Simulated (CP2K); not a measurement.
# PM6 run of C2H2BFO (SMILES FB1C=CO1)

What is the vertical singlet–triplet gap of C2H2BFO at PM6? 

The results are computed with CP2K 2026.2.

1 further run of the same task is left out (set aside as unsound or not needed).

## Step 1: The structure to begin with

C2H2BFO has 7 atoms, charge 0, and is taken as a singlet. As SMILES, `FB1C=CO1`. The coordinates come from a GFN2-xTB relaxation.

Bond lengths: F1–B2 1.304 Å, B2–C3 1.584 Å, C3–C4 1.332 Å, B2–O5 1.399 Å, C4–O5 1.425 Å, C3–H6 1.070 Å, C4–H7 1.074 Å. Angles: F1–B2–C3 142.7°, F1–B2–O5 126.4°, C3–B2–O5 90.9°, B2–C3–C4 82.1°, C3–C4–O5 101.1°, B2–O5–C4 85.9°, B2–C3–H6 147.0°, C4–C3–H6 130.9°, C3–C4–H7 139.5°, O5–C4–H7 119.4°.

## Step 2: A single-point energy at PM6

File qs.inp:

```
&GLOBAL
   PROJECT qs
   RUN_TYPE ENERGY
   PRINT_LEVEL MEDIUM
&END

&FORCE_EVAL
   METHOD QUICKSTEP
   &DFT
      &QS
         METHOD PM6
         EPS_DEFAULT 1.0E-10
         &SE
            &COULOMB
               CUTOFF [angstrom] 50
               RC_RANGE [angstrom] 0
            &END
            &EXCHANGE
               CUTOFF [angstrom] 50
               RC_RANGE [angstrom] 0
            &END
         &END
      &END
      &POISSON
         PERIODIC NONE
         POISSON_SOLVER ANALYTIC
      &END
      &SCF
         SCF_GUESS ATOMIC
         EPS_SCF 1.0E-06
         MAX_SCF 40
         &OT
            MINIMIZER DIIS
            PRECONDITIONER FULL_ALL
         &END
         &OUTER_SCF
            EPS_SCF 1.0E-06
            MAX_SCF 8
         &END
      &END
      &PRINT
         &MOMENTS
            PERIODIC F
            REFERENCE COM
            MAX_MOMENT 1
         &END
         &MO_CUBES
            NLUMO 5
            NHOMO -1
            WRITE_CUBE F
         &END
         &HIRSHFELD OFF
         &END
      &END
   &END
   &SUBSYS
      &CELL
         ABC 13.5 15.5 14.7
         PERIODIC NONE
      &END
      &COORD
         UNIT bohr
         F     -1.4494577    -3.9800089     1.2924026
         B     -0.6217577    -1.8247195     0.4311788
         C     -0.0456369     0.9988525     1.2401895
         C      0.6385385     1.1857653    -1.1751451
         O      0.1659935    -1.3206540    -2.0411310
         H     -0.0507769     2.3717197     2.7240969
         H      1.3630784     2.5690449    -2.4715917
      &END
      &TOPOLOGY
         &CENTER_COORDINATES
         &END
      &END
   &END
&END
```

On the command line:

```console
$ OMP_NUM_THREADS=1 cp2k.psmp -i qs.inp > qs.out 2>&1
```

What it wrote, shortened:

```text
CP2K| version string:                                       CP2K version 2026.2
[...]
 GLOBAL| Method name                                                        CP2K
[...]
 GLOBAL| Run type                                                         ENERGY
[...]
                             - Atoms:                                          7
[...]
                             - Spherical basis functions:                     22
[...]
 Number of electrons:                                                         26
[...]
     1 OT DIIS     0.15E+00    0.0     0.42688159       -34.4035453738 -3.44E+01
[...]
     8 OT DIIS     0.15E+00    0.0     0.00000037       -40.0810711107 -1.36E-10
  *** SCF run converged in     8 steps ***
  Core-core repulsion energy [eV]:                           1687.91108174906776
  Core Hamiltonian energy [eV]:                             -1811.36203682564815
  Two-electron integral energy [eV]:                        -1934.42091259506537
  Electronic energy [eV]:                                   -2778.57249312318072
  Total energy [eV]:                                        -1090.66141137411319
  Atomic reference energy [eV]:                              1086.34463595582497
  Heat of formation [kcal/mol]:                               -99.54721390010398
[...]
 SE_DIPOLE| Moment [Debye]         -0.50786127      -2.05963795      -0.25611473
 SE_DIPOLE| Derivative [a.u.]       0.00000000       0.00000000       0.00000000
 *** WARNING in qs_scf_post_se.F:140 :: Printing of MO cube files not ***
 *** implemented for Semi-Empirical method.                           ***
 ENERGY| Total FORCE_EVAL ( QS ) energy [hartree]            -40.081071110660538
[...]
```

Run time: 0.62 s. Hardware: 1 thread of Arm Neoverse V1, shared host.

## Step 3: The triplet at the same level

File qs.inp:

```
&global
   project_name qs
   run_type ENERGY
   print_level MEDIUM
&end global

&force_eval
   method Quickstep
   &dft
      charge 0
      multiplicity 3
      lsd T
      &qs
         method PM6
         eps_default 1.0E-10
         &se
            &coulomb
               cutoff [angstrom] 50
               rc_range [angstrom] 0
            &end coulomb
            &exchange
               cutoff [angstrom] 50
               rc_range [angstrom] 0
            &end exchange
         &end se
      &end qs
      &poisson
         periodic NONE
         poisson_solver ANALYTIC
      &end poisson
      &scf
         scf_guess ATOMIC
         eps_scf 1.0E-06
         max_scf 30
         &ot ON
            minimizer CG
            preconditioner FULL_SINGLE_INVERSE
         &end ot
         &outer_scf
            eps_scf 1.0E-06
            max_scf 10
         &end outer_scf
      &end scf
      &print
         &moments
            periodic F
            reference COM
            max_moment 1
         &end moments
         &mo_cubes
            nlumo 1
            nhomo -1
            write_cube F
         &end mo_cubes
         &hirshfeld OFF
         &end hirshfeld
      &end print
   &end dft
   &subsys
      &cell
         abc [angstrom] 13.5 15.5 14.7
         periodic NONE
      &end cell
      &coord
         UNIT bohr
         F     -1.4494577    -3.9800089     1.2924026
         B     -0.6217577    -1.8247195     0.4311788
         C     -0.0456369     0.9988525     1.2401895
         C      0.6385385     1.1857653    -1.1751451
         O      0.1659935    -1.3206540    -2.0411310
         H     -0.0507769     2.3717197     2.7240969
         H      1.3630784     2.5690449    -2.4715917
      &end coord
      &topology
         &center_coordinates
         &end center_coordinates
      &end topology
   &end subsys
&end force_eval
```

On the command line:

```console
$ OMP_NUM_THREADS=1 cp2k.psmp qs.inp > qs.out
```

What it wrote, shortened:

```text
CP2K| version string:                                       CP2K version 2026.2
[...]
 GLOBAL| Method name                                                        CP2K
[...]
 GLOBAL| Run type                                                         ENERGY
[...]
                             - Atoms:                                          7
[...]
                             - Spherical basis functions:                     22
[...]
 Number of electrons:                                                         14
[...]
     1 OT CG       0.80E-01    0.0     0.18800754       -34.4384394542 -3.44E+01
[...]
    17 OT CG       0.53E+00    0.0     0.00000085       -40.0169642954 -3.22E-10
  *** SCF run converged in    17 steps ***
  Core-core repulsion energy [eV]:                           1687.91108174906776
  Core Hamiltonian energy [eV]:                             -1802.66493841383681
  Two-electron integral energy [eV]:                        -1948.32623910081998
  Electronic energy [eV]:                                   -2776.82805796424691
  Total energy [eV]:                                        -1088.91697621517915
  Atomic reference energy [eV]:                              1086.34463595582497
  Heat of formation [kcal/mol]:                               -59.31958029063195
[...]
 SE_DIPOLE| Moment [Debye]         -0.36471563      -1.61516527      -0.32928757
 SE_DIPOLE| Derivative [a.u.]       0.00000000       0.00000000       0.00000000
 *** WARNING in qs_scf_post_se.F:140 :: Printing of MO cube files not ***
 *** implemented for Semi-Empirical method.                           ***
 ENERGY| Total FORCE_EVAL ( QS ) energy [hartree]            -40.016964295361113
[...]
```

Run time: 1.2 s. Hardware: 1 thread of Arm Neoverse V1, shared host.

## Step 4: Summary of results

At PM6:

```
                                        quantity           value
                           singlet: total energy    -40.08107 Eh
                          singlet: dipole moment          2.14 D
                      singlet: heat of formation  -99.5 kcal/mol
                           triplet: total energy    -40.01696 Eh
                          triplet: dipole moment          1.69 D
                      triplet: heat of formation  -59.3 kcal/mol
vertical energy of the triplet above the singlet        1.744 eV
```

In words: At this shape the triplet lies 1.74 eV (40 kcal/mol) above the singlet.
